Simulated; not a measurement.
**Li2ClF (ordered alloy on rocksalt lattice): testing the settings of Wannier runs**

Which of these Wannier inputs for Li2ClF (ordered alloy on rocksalt lattice) end well? Each is run as it stands.

Method: plane waves, PAW; the settings change from run to run, as each input shows, in the unnamed code.

3 further runs of the same task are left out: 3 that didn't finish. Runs told in other sessions of the task aren't counted.

### 1 The structure to begin with

The structure is tetragonal, space group P4/mmm (No. 123). Conventional cell: a = 3.343 Å, b = 3.343 Å, c = 4.601 Å, α = 90.00°, β = 90.00°, γ = 90.00°. F (site symmetry 4/mmm) has 6 Li at 2.30 to 2.36 Å in its first shell of neighbours. Li (site symmetry 4/mmm) has 2 F at 2.30 Å and 4 Cl at 2.36 Å in its first shell of neighbours. Cl (site symmetry 4/mmm) is surrounded by 6 Li at 2.30 to 2.36 Å. Around Li (site symmetry 4/mmm) lie 2 Cl at 2.30 Å and 4 F at 2.36 Å.

Structure file:

```
CELL_PARAMETERS angstrom
3.34315 0.00000 0.00000
0.00000 3.34315 0.00000
0.00000 0.00000 4.60128
ATOMIC_POSITIONS crystal
F 0.00000 0.00000 0.00000
Li 0.00000 0.00000 0.50000
Cl 0.50000 0.50000 0.50000
Li 0.50000 0.50000 0.00000
```

The cell was relaxed beforehand with r2SCAN; those runs aren't shown.

### 2 Run 1

Contents of input.yaml:

```yaml
crystal:
  lattice:
    - [3.3431460411, 0.0, 0.0]
    - [0.0, 3.3431460411, 0.0]
    - [0.0, 0.0, 4.6012771398]
  atoms:
    - { symbol: F, position: [0.0, 0.0, 0.0] }
    - { symbol: Li, position: [0.0, 0.0, 0.5] }
    - { symbol: Cl, position: [0.5, 0.5, 0.5] }
    - { symbol: Li, position: [0.5, 0.5, 0.0] }
kpoints:
  mp_grid: { grid: [6, 6, 4] }
  band_path:
    path:
      - [[0.0, 0.0, 0.0], [-9.968038264527e-51, 0.5, 0.0], [0.5, 0.5, 0.0], [0.0, 0.0, 0.0], [0.0, 0.0, 0.5], [-9.968038264527e-51, 0.5, 0.5], [0.5, 0.5, 0.5], [0.0, 0.0, 0.5]]
      - [[-9.968038264527e-51, 0.5, 0.0], [-9.968038264527e-51, 0.5, 0.5]]
      - [[0.5, 0.5, 0.0], [0.5, 0.5, 0.5]]
    npoints: 10
hamiltonian:
  xc: pbe
scf:
  occupations: { method: fixed }
  n_extra_bands: 8
output:
  forces: false
  stress: false
  eigenvalues: true
  wannier:
    kmesh: [6, 6, 4]
    projections:
      - { species: Li, l: s, shell: 2 }
      - { species: F, l: p, shell: 2 }
      - { species: Cl, l: p, shell: 3 }
    minimise: true
    write_hr: true
    conv_tol: 1.0e-08
    max_iter: 3000
    disentanglement: { window: [-8.64, 19.95], frozen_window: [-5.64, 8.75] }
```

Launch:

```console
$ dft run input.yaml --threads 4 --pin off --max-ram 3686MiB --backend cpu --events-out ev --progress --plain --runs-dir out
```

What it wrote:

```text
Warning: RAYON_NUM_THREADS=4 ignored (pool sized by the plan → 4); use --threads N
scf.n_extra_bands = 8 over 10 filled bands (N_el = 20.0): the run solves 18 bands
Engine: dft, aarch64-unknown-linux-gnu
Pseudopotentials: kind: paw
Pseudopotential: F, paw, valence charge 7, recommended cutoff 420 eV (normal), F.paw
Pseudopotential: Li, paw, valence charge 3, recommended cutoff 420 eV (normal), Li.paw
Pseudopotential: Cl, paw, valence charge 7, recommended cutoff 420 eV (normal), Cl.paw
Functional definition: PBE
  parameter kappa = 0.804
  parameter beta = 0.06672455060314922
  exchange = pbe_x(kappa = kappa, mu = beta*pi^2/3)
  correlation = pbe_c(beta = beta)
Crystal: 4 atoms, lattice volume = 51.427 Å³
Basis set: ecut = 420 eV, 1039 PW (Γ)
Bands: 18, of which v1, the nominal top of the filled ones, is band 10 counted from 1 (9 counted from 0)
Symmetry: 16 space group operations
Space group: P4/mmm (ITA 123), of the structure as read, at distance tolerance 3.7e-5 Å
k-points: 30 of 144
Non-local potential: F, projectors of the file, l = 0: 2, l = 1: 2, l = 2: 1
Non-local potential: Li, projectors of the file, l = 0: 3, l = 1: 2, l = 2: 1
Non-local potential: Cl, projectors of the file, l = 0: 2, l = 1: 2, l = 2: 2
PAW form: soft (Blöchl's): semilocal exchange-correlation on the pseudo side does not see the compensation charge
PAW one-centre angular grid: F, 110 points (default); XC on 64 Gauss nodes
PAW one-centre angular grid: Li, 110 points (default); XC on 64 Gauss nodes
PAW one-centre angular grid: Cl, 110 points (default); XC on 64 Gauss nodes
Initial density: superposition of atomic densities (neutral atoms: chi_scale 0, normalization atom), corrected by the library's trained network
Initial wavefunctions: pseudopotential atomic-orbital guess
Functional: x = pbe(κ = 0.804, μ = 0.2195149727645171), c = pbe(β = 0.06672455060314922)
SCF iter   1: F=—  HF=-2303.338411 eV  |F-HF|=—  |Δ(HF+E_count)|=         —  Δρ=1.27e-3  dr2=1.19e-3  ethr=1.77e-3  ⟨swp⟩=4.5  Hψ=2478  notcnv=0  defer=158
preconditioner: auto → none  [insulator: Δε(μ)=6.553 eV  Ē_g=16.824 eV  n_scr=14 (ndim 8)  ℏωp=20.7 eV  f_vac=0.000  ε∞_Penn≈2.5]
SCF iter   2: F=—  HF=-2303.337825 eV  |F-HF|=—  |Δ(HF+E_count)|=   5.86e-4  Δρ=1.29e-3  dr2=4.95e-4  ethr=5.97e-6  ⟨swp⟩=2.0  Hψ=991  notcnv=0  defer=178
SCF iter   3: F=—  HF=-2303.337703 eV  |F-HF|=—  |Δ(HF+E_count)|=   1.23e-4  Δρ=1.99e-4  dr2=3.20e-5  ethr=2.48e-6  ⟨swp⟩=2.0  Hψ=739  notcnv=0  defer=155
SCF iter   4: F=—  HF=-2303.337703 eV  |F-HF|=—  |Δ(HF+E_count)|=   1.49e-7  Δρ=6.46e-5  dr2=1.49e-6  ethr=1.60e-7  ⟨swp⟩=2.1  Hψ=659  notcnv=0  defer=109
SCF iter   5: F=—  HF=-2303.337705 eV  |F-HF|=—  |Δ(HF+E_count)|=   1.84e-6  Δρ=5.20e-5  dr2=1.67e-6  ethr=7.46e-9  ⟨swp⟩=2.0  Hψ=665  notcnv=0  defer=137
SCF iter   6: F=-2303.337704 eV  HF=-2303.337704 eV  |F-HF|=8.12e-9  |Δ(HF+E_count)|=   6.34e-7  Δρ=6.24e-6  dr2=1.93e-8  ethr=5.00e-10  ⟨swp⟩=5.3  Hψ=2582  notcnv=0
SCF 1 converged in 6 iterations: F = -2303.337704 eV  dr2 = 1.93e-8
NSCF: frozen V_eff on 93 k-points
NSCF: frozen V_eff on 34 k-points
the Wannier pass solved 34 of the 144 points of its mesh, and has the states at the others by symmetry: states obtained by the crystal's operations at points that were solved too leave a residual of 2.15e-13 eV (read by the count's bands and the next), within 6.67e-6 eV
NSCF: frozen V_eff on 34 k-points
the Wannier pass solved 34 of the 144 points of its mesh, and has the states at the others by symmetry: states obtained by the crystal's operations at points that were solved too leave a residual of 2.88e-13 eV (read by the count's bands and the next), within 6.67e-6 eV
SCF converged after 6 iterations
Free energy (F): -2303.337704 eV
Harris-Foulkes:  -2303.337704 eV  (|F-HF|=8.12e-9)
Internal energy: -2303.337704 eV  (E = F + TS)
E sigma→0 (E₀):  -2303.337704 eV
Fermi energy:    1.355626 eV
--- Per-component energies (eV) ---
  E_band       = -223.850603
  E_kinetic    = 413.832164
  E_local      = -1034.917598  (includes V_loc(G=0)·N_el)
  E_nonlocal   = 35.501462
  E_hartree    = 352.424718
  E_xc         = -210.634514
  E_vxc        = -254.864903  (∫ρ·V_xc dr)
  E_paw        = -901.795693  (= ΣΔE_a)
  E_vpaw       = -88.256462  (= ΣTr[D̂ρ^β])
  E_aug_tail   = 0.002186  (compensation charges beyond the density's cutoff)
  E_ewald      = -957.750429
  E_smearing   = -0.000000  (= −TS)
  E_closure    = 0.000000  (closes the sum)
  Σ components = -2303.337704   (vs F -2303.337704, Δ=0.00e0)
--- Band table (eV; the first three rows and the last of 30) ---
  k-point 0: bands = ["-41.4096", "-41.3969", "-17.9859", "-12.0286", "-1.5289", "0.2824", "0.2824", "1.1470", "1.3061", "1.3061", "8.2141", "10.8199", "11.4679", "14.3504", "15.6819", "15.6819", "16.9825", "16.9825"]
  k-point 1: bands = ["-41.4077", "-41.3986", "-17.9852", "-12.0620", "-1.1896", "0.4173", "0.4173", "0.7943", "1.1557", "1.1557", "8.9541", "10.9950", "11.4188", "13.4561", "14.7430", "14.7430", "16.9112", "16.9230"]
  k-point 2: bands = ["-41.4042", "-41.4021", "-17.9846", "-12.0949", "-0.6558", "0.2541", "0.6751", "0.6751", "0.8823", "0.8823", "10.6126", "10.8831", "11.2013", "11.9817", "14.2630", "14.2630", "15.9344", "15.9710"]
  k-point 29: bands = ["-41.3981", "-41.3977", "-17.8706", "-11.3398", "-1.2740", "-1.2740", "-0.1442", "-0.1442", "0.2980", "0.4118", "10.6982", "10.6982", "11.2506", "13.1970", "13.6675", "16.0131", "16.0131", "16.5918"]
Error: a combination of the trial orbitals is all but absent from the optimal subspace at ik = 14: its weight there is 1.8e-15 of the largest combination's or less, which the computation cannot tell from zero, so that the projections give no starting gauge (the trial orbitals are those of output.wannier.projections, and ik = 14 is k-point 15 of the .win and .amn files); move output.wannier.disentanglement.frozen_window, whose bands are always kept in the subspace
```

It took 3 s on 4 threads of Arm Neoverse V2, shared host; peak memory 0.34 GiB.

Diagnosis: It ended in an error. Some combination of the trial orbitals has almost no weight, at one k point, in the states chosen from the window. Cure: choose trial orbitals that match the bands, or move the windows as the message advises.

### 3 Run 2

input.yaml: that of step 2 with these lines changed.

```diff
@@ -14,8 +14,11 @@
     path:
-      - [[0.0, 0.0, 0.0], [-9.968038264527e-51, 0.5, 0.0], [0.5, 0.5, 0.0], [0.0, 0.0, 0.0], [0.0, 0.0, 0.5], [-9.968038264527e-51, 0.5, 0.5], [0.5, 0.5, 0.5], [0.0, 0.0, 0.5]]
-      - [[-9.968038264527e-51, 0.5, 0.0], [-9.968038264527e-51, 0.5, 0.5]]
-      - [[0.5, 0.5, 0.0], [0.5, 0.5, 0.5]]
-    npoints: 10
+      - [0.0, 0.0, 0.0]
+      - [0.0, 0.5, 0.0]
+      - [0.5, 0.5, 0.0]
+      - [0.0, 0.0, 0.5]
+      - [0.0, 0.5, 0.5]
+      - [0.5, 0.5, 0.5]
+    npoints: 1
 hamiltonian:
-  xc: pbe
+  xc: hse06
 scf:
@@ -37,2 +40,6 @@
     max_iter: 3000
-    disentanglement: { window: [-8.64, 19.95], frozen_window: [-5.64, 8.75] }
+    disentanglement: { window: [-9.67, 20.39], frozen_window: [-6.67, 9.19] }
+  write_density: true
+  write_potential: true
+  elf: true
+  volumetric_format: npy
```

Launch:

```console
$ dft run input.yaml --threads 4 --pin off --max-ram 3686MiB --backend cpu --events-out ev --progress --plain --runs-dir out
```

What it wrote:

```text
Warning: RAYON_NUM_THREADS=4 ignored (pool sized by the plan → 4); use --threads N
scf.n_extra_bands = 8 over 10 filled bands (N_el = 20.0): the run solves 18 bands
[... 5 set-up lines as earlier in the session ...]
Functional definition: HSE06
  parameter a = 0.25
  parameter omega = 0.11/bohr
  exchange = pbe_x - a*pbe_x_sr(omega) + a*exact_x_sr(omega)
  correlation = pbe_c
davidson cushion auto → on  (no smearing: the cushion is to keep the highest requested band from converging to the state above it; pin scf.eigensolver.cushion to override)
Crystal: 4 atoms, lattice volume = 51.427 Å³
Basis set: ecut = 420 eV, 1039 PW (Γ)
Bands: 18, of which v1, the nominal top of the filled ones, is band 10 counted from 1 (9 counted from 0)
[... 2 set-up lines as earlier in the session ...]
k-points: 30 of 144
[... 4 set-up lines as earlier in the session ...]
PAW frozen core: F, regenerated for the run's functional, and the local potential with it (the file was generated under x = pbe(κ = 0.804, μ = 0.2195149727645171), c = pbe(β = 0.06672455060314922))
PAW frozen core: Cl, regenerated for the run's functional, and the local potential with it (the file was generated under x = pbe(κ = 0.804, μ = 0.2195149727645171), c = pbe(β = 0.06672455060314922))
[... 1 set-up line as earlier in the session ...]
PAW one-centre angular grid: Li, 110 points (default); XC on 96 Gauss nodes
[... 3 set-up lines as earlier in the session ...]
Functional: x = pbe(κ = 0.804, μ = 0.2195149727645171), c = pbe(β = 0.06672455060314922), warm-up for x = pbe(κ = 0.804, μ = 0.2195149727645171) + 0.25 (exact − pbe) at short range (hse, ω = 0.20786987370883472 Å⁻¹), c = pbe(β = 0.06672455060314922); HSE06 as pw.x's `hse` composes it (authors' and Libxc's form: `xc: wpbeh`)
SCF iter   1: F=—  HF=-2303.335874 eV  |F-HF|=—  |Δ(HF+E_count)|=         —  Δρ=1.33e-3  dr2=1.58e-3  ethr=1.77e-3  ⟨swp⟩=2.0  Hψ=4004  notcnv=0
preconditioner: auto → none  [insulator: Δε(μ)=6.538 eV  Ē_g=16.819 eV  n_scr=14 (ndim 8)  ℏωp=20.7 eV  f_vac=0.000]
SCF iter   2: F=-2303.334939 eV  HF=-2303.335252 eV  |F-HF|=3.13e-4  |Δ(HF+E_count)|=   6.21e-4  Δρ=1.18e-3  dr2=4.13e-4  ethr=7.88e-6  ⟨swp⟩=3.7  Hψ=1572  notcnv=0
SCF 1 stopped early in 2 iterations: F = -2303.334939 eV  dr2 = 4.13e-4
Initial density: handed on by an earlier stage of this run
Initial wavefunctions: those handed on with the density
Functional: x = pbe(κ = 0.804, μ = 0.2195149727645171) + 0.25 (exact − pbe) at short range (hse, ω = 0.20786987370883472 Å⁻¹), c = pbe(β = 0.06672455060314922); HSE06 as pw.x's `hse` composes it (authors' and Libxc's form: `xc: wpbeh`)
Exchange kernel: α = 0.2500, screened, ω = 0.2079 Å⁻¹, Wigner–Seitz truncation, v(0) = 1044.6615 eV·Å³, q-mesh 6×6×4, nearest image of the exchange supercell L = 18.41 Å, pair-density grid 18×18×24, without the augmentation charges, whose exchange is taken in its separable form by FFT convolution over the k-point mesh (sized by the pseudopotential files, 24×24×32 at the most), smooth part of the exact exchange by density-matrix convolution
Frozen-core exchange: fock
SCF iter   1: F=—  HF=-2304.071844 eV  |F-HF|=—  |Δ(HF+E_count)|=         —  Δρ=5.97e-3  dr2=2.13e-2  ethr=2.07e-5  ⟨swp⟩=5.3  Hψ=2315  notcnv=0
preconditioner: auto → none  [insulator: Δε(μ)=7.962 eV  Ē_g=16.964 eV  n_scr=14 (ndim 8)  ℏωp=19.4 eV  f_vac=0.000]
SCF iter   2: F=—  HF=-2304.066376 eV  |F-HF|=—  |Δ(HF+E_count)|=   5.47e-3  Δρ=4.73e-3  dr2=4.17e-3  ethr=2.07e-5  ⟨swp⟩=3.8  Hψ=1679  notcnv=0
SCF iter   3: F=—  HF=-2304.069078 eV  |F-HF|=—  |Δ(HF+E_count)|=   2.70e-3  Δρ=1.67e-3  dr2=1.08e-3  ethr=1.89e-5  ⟨swp⟩=2.8  Hψ=1232  notcnv=0
SCF iter   4: F=—  HF=-2304.068756 eV  |F-HF|=—  |Δ(HF+E_count)|=   3.22e-4  Δρ=6.36e-4  dr2=1.96e-4  ethr=5.09e-6  ⟨swp⟩=2.0  Hψ=1201  notcnv=0
iter 5 solved again at ethr=2.10e-9 eV; its pass at ethr=6.77e-7 eV (dr2=4.21e-7 eV) is discarded
SCF iter   5: F=—  HF=-2304.068716 eV  |F-HF|=—  |Δ(HF+E_count)|=   4.02e-5  Δρ=4.31e-5  dr2=2.98e-5  ethr=2.10e-9  ⟨swp⟩=4.1  Hψ=3179  notcnv=0
eigensolver tolerance schedule: the retry pair's looser diagonalisation over-reported the residual by 0.11 of it (diagonalisation noise at 0.11 of the residual, at the tolerance the schedule requests for it); recorded, not acted on — ethr = c·dr2/N_el stays at c = 1.0e-1
SCF iter   6: F=—  HF=-2304.068909 eV  |F-HF|=—  |Δ(HF+E_count)|=   1.94e-4  Δρ=4.56e-4  dr2=7.13e-5  ethr=1.89e-9  ⟨swp⟩=4.7  Hψ=2173  notcnv=0
SCF iter   7: F=-2304.068887 eV  HF=-2304.068887 eV  |F-HF|=3.72e-8  |Δ(HF+E_count)|=   2.21e-5  Δρ=1.64e-5  dr2=1.12e-6  ethr=1.89e-9  ⟨swp⟩=4.5  Hψ=2039  notcnv=0
SCF 2 stopped early in 7 iterations: F = -2304.068887 eV  dr2 = 1.12e-6
hybrid outer 1: dexx = +4.337e-3 eV, tail = 6.61e-6 eV
Exchange kernel: α = 0.2500, screened, ω = 0.2079 Å⁻¹, Wigner–Seitz truncation, v(0) = 1044.6615 eV·Å³, q-mesh 6×6×4, nearest image of the exchange supercell L = 18.41 Å, pair-density grid 18×18×24, without the augmentation charges, whose exchange is taken in its separable form by FFT convolution over the k-point mesh (sized by the pseudopotential files, 24×24×32 at the most), smooth part of the exact exchange by density-matrix convolution
Frozen-core exchange: fock
SCF iter   1: F=—  HF=-2304.069005 eV  |F-HF|=—  |Δ(HF+E_count)|=         —  Δρ=4.54e-5  dr2=9.27e-7  ethr=1.65e-7  ⟨swp⟩=3.0  Hψ=1249  notcnv=0
preconditioner: auto → none  [insulator: Δε(μ)=8.059 eV  Ē_g=16.909 eV  n_scr=14 (ndim 8)  ℏωp=19.4 eV  f_vac=0.000]
iter 2 solved again at ethr=9.01e-11 eV; its pass at ethr=4.06e-9 eV (dr2=1.80e-8 eV) is discarded
SCF iter   2: F=-2304.069004 eV  HF=-2304.069004 eV  |F-HF|=4.63e-9  |Δ(HF+E_count)|=   1.88e-7  Δρ=1.10e-5  dr2=2.73e-8  ethr=9.01e-11  ⟨swp⟩=2.8  Hψ=2746  notcnv=0
SCF 3 converged in 2 iterations: F = -2304.069004 eV  dr2 = 2.73e-8
hybrid outer 2: dexx = +8.374e-8 eV, tail = 6.14e-8 eV, Δε = 1.19e-3 eV (about 1.32e-4 eV left of the loop's levels)
the search or the solves at the SCF's close seem to have found levels that the self-consistency loop had missed (the run counts 1). By its estimate they hold under 1e-12 electrons; where the run keeps them, the occupations were computed again with them
NSCF: frozen V_eff on 6 k-points
NSCF: frozen V_eff on 34 k-points
the Wannier pass solved 34 of the 144 points of its mesh, and has the states at the others by symmetry: states obtained by the crystal's operations at points that were solved too leave a residual of 2.02e-13 eV (read by the count's bands and the next), within 6.67e-6 eV
NSCF: frozen V_eff on 34 k-points
the Wannier pass solved 34 of the 144 points of its mesh, and has the states at the others by symmetry: states obtained by the crystal's operations at points that were solved too leave a residual of 2.19e-13 eV (read by the count's bands and the next), within 6.67e-6 eV
hybrid SCF converged: 2 outer / 9 inner (+2 warm-up), last move |dexx| = 8.37e-8 eV, tail = 6.14e-8 eV
Stability not checked: this state was not tested for a lower state beside it, because the functional holds exact exchange (a hybrid, or Hartree-Fock), whose exchange loop this test does not read (fock_operator; see scf.lower_state_search)
Free energy (F): -2304.069005 eV
Frozen-core exchange: fock
Harris-Foulkes:  -2304.069005 eV  (|F-HF|=4.63e-9)
Internal energy: -2304.069005 eV  (E = F + TS)
E sigma→0 (E₀):  -2304.069005 eV
Fermi energy:    0.333287 eV
--- Per-component energies (eV) ---
  E_band       = -265.929146
  E_kinetic    = 415.802364
  E_local      = -1036.939800  (includes V_loc(G=0)·N_el)
  E_nonlocal   = 33.938690
  E_hartree    = 354.599589
  E_xc         = -169.409772
  E_vxc        = -203.389055  (∫ρ·V_xc dr)
  E_exx        = -65.063184  (= α·E_x^exact, valence–valence)
  E_paw        = -879.107292  (= ΣΔE_a)
  E_vpaw       = -54.415753  (= ΣTr[D̂ρ^β])
  E_aug_tail   = 0.002177  (compensation charges beyond the density's cutoff)
  E_ewald      = -957.750429
  E_core_change = -0.141348  (= ΣΔE_core)
  E_smearing   = -0.000000  (= −TS)
  E_closure    = -0.000000  (closes the sum)
  Σ components = -2304.069005   (vs F -2304.069005, Δ=0.00e0)
--- Band table (eV; the first three rows and the last of 30) ---
  k-point 0: bands = ["-45.1534", "-45.1380", "-21.1343", "-14.2937", "-2.9218", "-1.1682", "-1.1682", "-0.2157", "0.1193", "0.1193", "8.6966", "11.2759", "12.0440", "15.1296", "16.4394", "16.4394", "17.8436", "17.8436"]
  k-point 1: bands = ["-45.1516", "-45.1398", "-21.1339", "-14.3285", "-2.5330", "-1.0577", "-1.0577", "-0.6036", "-0.0069", "-0.0069", "9.4619", "11.4646", "12.0046", "14.1895", "15.4957", "15.4957", "17.4551", "17.6697"]
  k-point 2: bands = ["-45.1490", "-45.1425", "-21.1335", "-14.3629", "-1.7957", "-1.3358", "-0.9113", "-0.9113", "-0.1690", "-0.1690", "11.2035", "11.4527", "11.6889", "12.6349", "15.0074", "15.0074", "16.4611", "16.6277"]
  k-point 29: bands = ["-45.1419", "-45.1380", "-21.0155", "-13.5423", "-2.4902", "-2.4902", "-1.7389", "-1.7389", "-1.1859", "-0.8055", "11.2328", "11.2328", "11.8325", "13.9291", "14.3638", "16.7610", "16.7610", "17.3387"]
Error: a combination of the trial orbitals is all but absent from the optimal subspace at ik = 14: its weight there is 1.8e-15 of the largest combination's or less, which the computation cannot tell from zero, so that the projections give no starting gauge (the trial orbitals are those of output.wannier.projections, and ik = 14 is k-point 15 of the .win and .amn files); move output.wannier.disentanglement.frozen_window, whose bands are always kept in the subspace
```

Wall time 2.1 min (4 threads of Arm Neoverse V2, shared host); peak memory 1.5 GiB.

**Diagnosis.** It ended in an error. Some combination of the trial orbitals has almost no weight, at one k point, in the states chosen from the window. Fix: choose trial orbitals that match the bands, or move the windows as the message advises.

(Continued in part 2 of 2.)
